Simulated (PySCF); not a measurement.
# C5H10FN: runs on many settings, part 3 of 3

PySCF 2.14.0. Atoms count from 0. Earlier steps stand in the parts before.

## Step 5: Indirect couplings: PBE0/Sadlej pVTZ

What the job is given:

```
{"job": {"kind": "j", "xc": "PBE0", "basis": "Sadlej pVTZ", "scf": {"max_cycle": 85}}, "charge": 0, "multiplicity": 1}
C     -0.864906    -1.241593     0.367486
C     -0.719677    -0.703417     0.128428
C      0.622775     0.086242    -0.328710
N      1.357997    -0.634351     0.189282
C      0.457520     1.202651     0.193622
C     -0.627986     0.824250     0.616667
F     -1.466788     1.506818     0.416014
H     -0.454775    -1.373198     1.122552
H     -1.722864    -1.283482     0.506371
H     -0.635196    -1.876274    -0.180297
H     -1.049315    -0.023618    -0.829367
H      0.835050     0.110464    -1.175894
H      2.124051    -0.407309     0.051591
H      1.237982    -0.643706     0.991206
H      1.042486     1.435520     0.795378
H      0.367191     1.843288    -0.387548
H     -0.654370     0.649164     1.473918
```

Method: PBE0/Sadlej pVTZ indirect spin-spin coupling, non-relativistic, gas phase.

The program printed:

```text
final grid: 132360 points
cycle   1  E = -345.7420008176  dE =  9.150e+00  |g| = 1.811e+00  |ddm| = 4.704e+02
cycle   2  E = -340.9880277261  dE =  4.754e+00  |g| = 3.842e+00  |ddm| = 1.254e+03
cycle   3  E = -346.1975961608  dE = -5.210e+00  |g| = 7.944e-01  |ddm| = 1.248e+03
cycle   4  E = -346.3406850672  dE = -1.431e-01  |g| = 2.604e-01  |ddm| = 2.205e+01
cycle   5  E = -346.3531083409  dE = -1.242e-02  |g| = 1.188e-01  |ddm| = 5.999e+00
cycle   6  E = -346.3550904309  dE = -1.982e-03  |g| = 3.799e-02  |ddm| = 5.584e+00
cycle   7  E = -346.3553325959  dE = -2.422e-04  |g| = 2.000e-02  |ddm| = 1.027e+00
cycle   8  E = -346.3554378435  dE = -1.052e-04  |g| = 3.759e-03  |ddm| = 3.879e-01
cycle   9  E = -346.3554404753  dE = -2.632e-06  |g| = 6.304e-04  |ddm| = 1.308e-01
cycle  10  E = -346.3554405742  dE = -9.894e-08  |g| = 2.682e-04  |ddm| = 3.558e-02
cycle  11  E = -346.3554405907  dE = -1.644e-08  |g| = 8.754e-05  |ddm| = 8.413e-03
cycle  12  E = -346.3554405925  dE = -1.793e-09  |g| = 4.961e-05  |ddm| = 3.856e-03
cycle  13  E = -346.3554405930  dE = -5.401e-10  |g| = 7.320e-06  |ddm| = 1.150e-03
converged SCF energy = -346.3554405930

Indirect spin-spin couplings (Hz)
  i      j    bonds     total        FC       PSO       DSO        SD
  0 C    1 C    1   -195.729  -181.673   -16.610     2.553         -
  0 C    2 C    2      0.225     0.463    -0.076    -0.161         -
  0 C    3 N    3     -7.890    -7.848    -0.003     0.005    -0.044
  0 C    4 C    3      8.987     9.150     0.091    -0.254         -
  0 C    5 C    2      8.674     9.502    -0.707    -0.121         -
  0 C    6 F    3     11.859    16.254    -2.819    -0.763    -0.813
  0 C    7 H    1     88.479    81.433     2.152     4.894         -
  0 C    8 H    1    112.856   106.176     1.988     4.693         -
  0 C    9 H    1     91.806    85.155     1.918     4.733         -
  0 C   10 H    2     46.345    46.823     1.151    -1.629         -
  0 C   11 H    3      1.258     1.616     0.669    -1.027         -
  0 C   12 H    4      0.313     0.529     0.877    -1.094         -
  0 C   13 H    4      0.409     0.454    -0.275     0.231         -
  0 C   14 H    4      5.217     5.529     0.598    -0.911         -
  0 C   15 H    4     -1.007    -0.647     0.782    -1.142         -
  0 C   16 H    3      8.641     8.538     0.276    -0.172         -
  1 C    2 C    1      6.771     1.488     4.613     0.670         -
  1 C    3 N    2     -4.885    -4.624    -0.189    -0.086     0.014
  1 C    4 C    2     -0.180    -0.094    -0.263     0.176         -
  1 C    5 C    1      3.203     0.177     2.308     0.719         -
  1 C    6 F    2      6.183    -1.139     3.839     0.412     3.070
  1 C    7 H    2    -17.350   -13.637    -1.966    -1.746         -
  1 C    8 H    2    -29.289   -24.715    -2.795    -1.778         -
  1 C    9 H    2    -32.233   -27.966    -2.548    -1.719         -
  1 C   10 H    1     13.298     5.478     4.381     3.440         -
  1 C   11 H    2      0.059    -0.914     0.504     0.470         -
  1 C   12 H    3      9.006     9.268     0.495    -0.757         -
  1 C   13 H    3      2.869     2.280    -0.114     0.703         -
  1 C   14 H    3      1.401     1.590     0.020    -0.209         -
  1 C   15 H    3      0.133     0.090     0.141    -0.098         -
  1 C   16 H    2      4.913     4.110    -0.233     1.036         -
  2 C    3 N    1    -20.622   -21.392     1.264    -0.200    -0.295
  2 C    4 C    1     36.040    36.349    -0.897     0.588         -
  2 C    5 C    2    -51.652   -51.581    -0.434     0.363         -
  2 C    6 F    3      9.093     8.387    -0.340    -0.343     1.389
  2 C    7 H    3     26.823    26.529     0.304    -0.010         -
  2 C    8 H    3    112.330   112.533     0.739    -0.941         -
  2 C    9 H    3     55.417    55.307     0.046     0.064         -
  2 C   10 H    2    -29.154   -29.145    -1.386     1.378         -
  2 C   11 H    1    103.757   101.776    -1.083     3.064         -
  2 C   12 H    2    -10.702   -10.417     0.349    -0.635         -
  2 C   13 H    2     -8.400    -7.937     0.046    -0.509         -
  2 C   14 H    2     -3.858    -3.982     0.306    -0.181         -
  2 C   15 H    2     -6.966    -6.846    -0.120    -0.000         -
  2 C   16 H    3     -3.360    -3.216     0.020    -0.164         -
  3 N    4 C    2      2.139     1.632     0.419     0.004     0.082
  3 N    5 C    3      0.231     0.202     0.045    -0.003    -0.013
  3 N    6 F    4      4.197     4.302    -0.500     0.264     0.131
  3 N    7 H    4     -2.999    -2.801    -0.007    -0.262     0.071
  3 N    8 H    4      1.401     1.420    -0.408     0.373     0.015
  3 N    9 H    4      1.908     2.007    -0.028    -0.119     0.048
  3 N   10 H    3      7.569     7.479    -0.065     0.167    -0.012
  3 N   11 H    2      0.722     0.599     0.078     0.095    -0.049
  3 N   12 H    1    -67.745   -62.553    -3.497    -0.971    -0.724
  3 N   13 H    1    -62.288   -56.946    -3.594    -1.050    -0.698
  3 N   14 H    3     -4.596    -4.660     0.071    -0.037     0.030
  3 N   15 H    3     -2.695    -2.914    -0.129     0.351    -0.003
  4 C    5 C    1     42.908    43.576    -1.310     0.641         -
  4 C    6 F    2     30.563    34.808    -3.854    -0.130    -0.261
  4 C    7 H    4     -1.288    -1.100     0.117    -0.305         -
  4 C    8 H    4     -3.993    -3.693     0.504    -0.804         -
  4 C    9 H    4     -3.361    -3.105     0.528    -0.784         -
  4 C   10 H    3      0.924     0.795    -0.167     0.296         -
  4 C   11 H    2      0.433     0.640    -0.067    -0.141         -
  4 C   12 H    3      1.174     1.303     0.050    -0.179         -
  4 C   13 H    3      5.767     5.716    -0.192     0.242         -
  4 C   14 H    1     97.820    94.302     0.637     2.881         -
  4 C   15 H    1     88.044    84.385     0.765     2.893         -
  4 C   16 H    2     -0.281    -0.111    -0.062    -0.108         -
  5 C    6 F    1   -110.648   -88.588   -21.725     1.674    -2.008
  5 C    7 H    3     34.418    34.561    -0.529     0.386         -
  5 C    8 H    3     63.189    63.525    -0.408     0.071         -
  5 C    9 H    3    131.208   131.472     0.591    -0.854         -
  5 C   10 H    2    -20.998   -21.436    -0.997     1.435         -
  5 C   11 H    3     -1.446    -1.130     0.094    -0.410         -
  5 C   12 H    4     -9.289    -9.035     0.376    -0.631         -
  5 C   13 H    4     -4.492    -4.564    -0.539     0.611         -
  5 C   14 H    2     -3.299    -3.139    -0.145    -0.015         -
  5 C   15 H    2     -7.840    -7.855    -0.020     0.034         -
  5 C   16 H    1     91.035    89.147    -1.706     3.594         -
  6 F    7 H    4     66.137    66.975     1.457    -2.221    -0.074
  6 F    8 H    4    109.783   109.249     0.802    -0.158    -0.110
  6 F    9 H    4     -0.247     2.884     0.080    -3.165    -0.046
  6 F   10 H    3      5.623     5.768     0.396     1.916    -2.458
  6 F   11 H    4     -0.665     0.589     0.395    -1.969     0.320
  6 F   12 H    5    -13.948   -13.418     2.010    -2.855     0.315
  6 F   13 H    5     -2.395    -1.490     0.642    -1.930     0.383
  6 F   14 H    3     21.211    22.600     1.559    -2.805    -0.144
  6 F   15 H    3     82.826    82.017    -0.542     0.711     0.641
  6 F   16 H    2     27.093    22.920     6.976    -1.540    -1.263
  7 H    8 H    2    -68.395   -67.901     3.725    -4.219         -
  7 H    9 H    2    -73.416   -73.273     3.842    -3.985         -
  7 H   10 H    3    217.312   218.768     5.135    -6.591         -
  7 H   11 H    4      2.968     3.951     2.614    -3.598         -
  7 H   12 H    5      4.995     5.724     2.245    -2.974         -
  7 H   13 H    5      2.060     0.587    -5.351     6.823         -
  7 H   14 H    5      1.094     1.418     0.477    -0.801         -
  7 H   15 H    5      2.244     3.180     2.378    -3.314         -
  7 H   16 H    4     -1.600    -2.665    -2.759     3.823         -
  8 H    9 H    2    -62.055   -61.208     3.841    -4.688         -
  8 H   10 H    3     97.853    98.110     0.648    -0.905         -
  8 H   11 H    4     -7.166    -6.258     2.867    -3.775         -
  8 H   12 H    5     18.646    19.629     3.474    -4.456         -
  8 H   13 H    5      3.448     4.014     2.278    -2.844         -
  8 H   14 H    5      0.158     0.927     2.439    -3.208         -
  8 H   15 H    5      2.557     3.318     2.334    -3.096         -
  9 H   10 H    3     77.227    77.619     1.095    -1.487         -
  9 H   11 H    4     10.690    10.994     0.035    -0.339         -
  9 H   12 H    5      9.091     9.917     2.077    -2.902         -
  9 H   13 H    5      4.820     4.902     0.615    -0.697         -
  9 H   14 H    5     -0.582     0.157     2.478    -3.217         -
  9 H   15 H    5     -0.662     0.083     2.310    -3.054         -
  9 H   16 H    4     -3.394    -2.641     3.313    -4.067         -
 10 H   11 H    3     -1.389    -2.120    -2.113     2.844         -
 10 H   12 H    4     -8.684    -7.892     2.522    -3.314         -
 10 H   13 H    4     -1.619    -0.974     2.092    -2.737         -
 10 H   14 H    4     -2.960    -2.015     2.471    -3.416         -
 10 H   15 H    4     -1.089    -1.280    -0.870     1.061         -
 10 H   16 H    3     -5.828    -4.882     1.911    -2.857         -
 11 H   12 H    3      6.491     6.612     0.397    -0.518         -
 11 H   13 H    3     13.627    16.070     5.000    -7.443         -
 11 H   14 H    3      0.461     1.654     2.634    -3.827         -
 11 H   15 H    3      9.975     9.682    -0.716     1.009         -
 11 H   16 H    4     -3.503    -2.124     2.977    -4.356         -
 12 H   13 H    2    -13.404   -13.135     7.510    -7.779         -
 12 H   15 H    4     -1.514    -0.899     1.495    -2.110         -
 12 H   16 H    5     -0.959    -0.310     1.826    -2.475         -
 13 H   14 H    4      0.514    -0.110    -2.057     2.682         -
 13 H   15 H    4     -1.486    -0.357     2.569    -3.698         -
 13 H   16 H    5      1.259     0.346    -2.643     3.556         -
 14 H   15 H    2    -12.546   -12.246     3.271    -3.572         -
 14 H   16 H    3     11.675    11.447    -0.688     0.916         -
 15 H   16 H    3      3.797     5.384     3.347    -4.934         -
```

Wall time 78 s (1 thread of Arm Neoverse V2, shared host); peak memory 0.97 GiB.

It converged, yet the result is unsound: one atom of the first bond was moved so that the bond is 0.5 times as long; all coordinates were scaled by 0.8. Its HOMO lies at -3.64 eV, against -6.80 eV in step 2 (PBE0/pcSseg-1), a different level, so the two don't compare directly.

## Step 6: Shielding tensors: PBE0/MINI

What the job is given:

```
{"job": {"kind": "nmr", "xc": "PBE0", "basis": "MINI", "pop": false, "scf": {"guess": "1e", "conv": 1e-15, "max_cycle": 59}}, "charge": 0, "multiplicity": 1}
C     -1.081133    -1.551991     0.459357
C     -0.718060    -0.206551    -0.138287
C      0.778469     0.107803    -0.410888
N      1.697496    -0.792939     0.236603
C      0.571900     1.503314     0.242027
C     -0.784983     1.030312     0.770834
F     -1.833485     1.883522     0.520018
H     -0.568469    -1.716498     1.403190
H     -2.153580    -1.604353     0.632964
H     -0.793995    -2.345343    -0.225371
H     -1.311644    -0.029522    -1.036709
H      1.043813     0.138080    -1.469867
H      2.655064    -0.509136     0.064489
H      1.547477    -0.804632     1.239007
H      1.303107     1.794400     0.994222
H      0.458989     2.304110    -0.484435
H     -0.817963     0.811455     1.842398
```

With the program's defaults for keys left out, this is: GIAO PBE0/MINI NMR shielding, non-relativistic, gas phase.

The program printed:

```text
final grid: 132360 points
cycle   1  E = -303.0104920083  dE =  1.001e+01  |g| = 4.364e+00  |ddm| = 2.933e+01
cycle   2  E = -302.2452592715  dE =  7.652e-01  |g| = 3.712e+00  |ddm| = 3.015e+01
cycle   3  E = -334.5408128861  dE = -3.230e+01  |g| = 3.961e+00  |ddm| = 2.531e+01
cycle   4  E = -346.7059005838  dE = -1.217e+01  |g| = 1.949e+00  |ddm| = 1.136e+01
cycle   5  E = -330.1381478123  dE =  1.657e+01  |g| = 6.412e+00  |ddm| = 1.208e+01
cycle   6  E = -327.8064219408  dE =  2.332e+00  |g| = 6.013e+00  |ddm| = 2.442e+00
cycle   7  E = -325.9875701385  dE =  1.819e+00  |g| = 5.359e+00  |ddm| = 1.694e+00
cycle   8  E = -326.5872388466  dE = -5.997e-01  |g| = 5.540e+00  |ddm| = 5.310e-01
cycle   9  E = -326.7613097723  dE = -1.741e-01  |g| = 5.523e+00  |ddm| = 2.027e-01
cycle  10  E = -316.0204606429  dE =  1.074e+01  |g| = 5.935e+00  |ddm| = 9.236e+00
[... 39 cycles left out ...]
cycle  50  E = -348.0572172023  dE =  1.137e-12  |g| = 8.302e-11  |ddm| = 8.964e-11
cycle  51  E = -348.0572172023  dE =  1.705e-12  |g| = 8.624e-11  |ddm| = 1.540e-11
cycle  52  E = -348.0572172023  dE = -1.933e-12  |g| = 6.704e-11  |ddm| = 3.419e-11
cycle  53  E = -348.0572172023  dE = -1.137e-13  |g| = 3.916e-11  |ddm| = 4.884e-11
cycle  54  E = -348.0572172023  dE = -1.137e-13  |g| = 1.347e-11  |ddm| = 4.828e-11
cycle  55  E = -348.0572172023  dE = -1.137e-12  |g| = 1.543e-11  |ddm| = 3.951e-11
cycle  56  E = -348.0572172023  dE =  6.821e-13  |g| = 2.813e-11  |ddm| = 2.501e-11
cycle  57  E = -348.0572172023  dE = -1.137e-13  |g| = 3.327e-11  |ddm| = 1.187e-11
cycle  58  E = -348.0572172023  dE = -7.958e-13  |g| = 2.563e-11  |ddm| = 1.398e-11
cycle  59  E = -348.0572172023  dE =  2.274e-13  |g| = 1.283e-11  |ddm| = 2.249e-11
SCF not converged, last energy = -348.0572172023
```

Run time: 9.3 s. Hardware: 1 thread of Arm Neoverse V2, shared host.

Why it failed: A threshold of 1e-15 Eh lies at the limit of double precision; the density is in effect converged (gradient 1.3e-11), but the test can't be met. The remedy is to loosen the threshold to one above the noise that the last cycles show. Numbers printed on the way are no properties of the molecule.

## Step 7: Summary of results

The summary covers parts 1 to 3.

```
                                                              quantity                                            value
                                ¹³C shifts against TMS (PBE0/pcSseg-1)                 95.6, 45.3, 45.2, 44.6, 14.2 ppm
¹H shifts against TMS (PBE0/pcSseg-1, means over atoms taken as alike)     4.76, 3.32, 2.78, 2.56, 1.78, 1.15, 0.60 ppm
                                ¹⁵N shifts against NH3 (PBE0/pcSseg-1)                                         49.9 ppm
                              ¹⁹F shifts against CFCl3 (PBE0/pcSseg-1)                                       -194.1 ppm
                                       lowest singlet (PBE0/def2-SVPD)                      6.13 eV (202 nm), f = 0.019
                                                        lowest triplet                                          5.87 eV
                           largest coupling of the table (PBE0/STO-3G)                         ¹J(C,F) C5–F6, -224.2 Hz
                                         property runs in this session  5, of which 1 failed and 2 gave unsound results
```

In words: Single values in the summary come from the first run of each kind that ended normally (PBE0/pcSseg-1; PBE0/def2-SVPD; PBE0/STO-3G), which need not be the best level. A minimal basis gives no usable values, so read them as a test of settings alone. C5 (sp3 CH bonded to F) lies farthest downfield among carbon, at 95.6 ppm; deshielded by the electronegative neighbour. The most deshielded hydrogen is H16 (hydrogen on an sp3 CH bonded to F), at 4.76 ppm: its carbon carries F, which withdraws density. At PBE0/pcSseg-1: Shielding is most anisotropic at C5 (span 82 ppm, paramagnetic term -155 ppm). The first singlet state (HOMO→LUMO 0.96) lies at 6.13 eV and is weak. The lowest triplet lies 0.26 eV below the lowest singlet (triplets in Tamm-Dancoff, singlets in full TDDFT). In the run at PBE0/STO-3G, the largest coupling of the table is C5–F6, -224.2 Hz, of which the Fermi-contact term gives -217.3 Hz. Couplings across rotatable bonds belong to this one conformer; where others are populated, the observed values are averages. Couplings from bases without tight functions are rough.
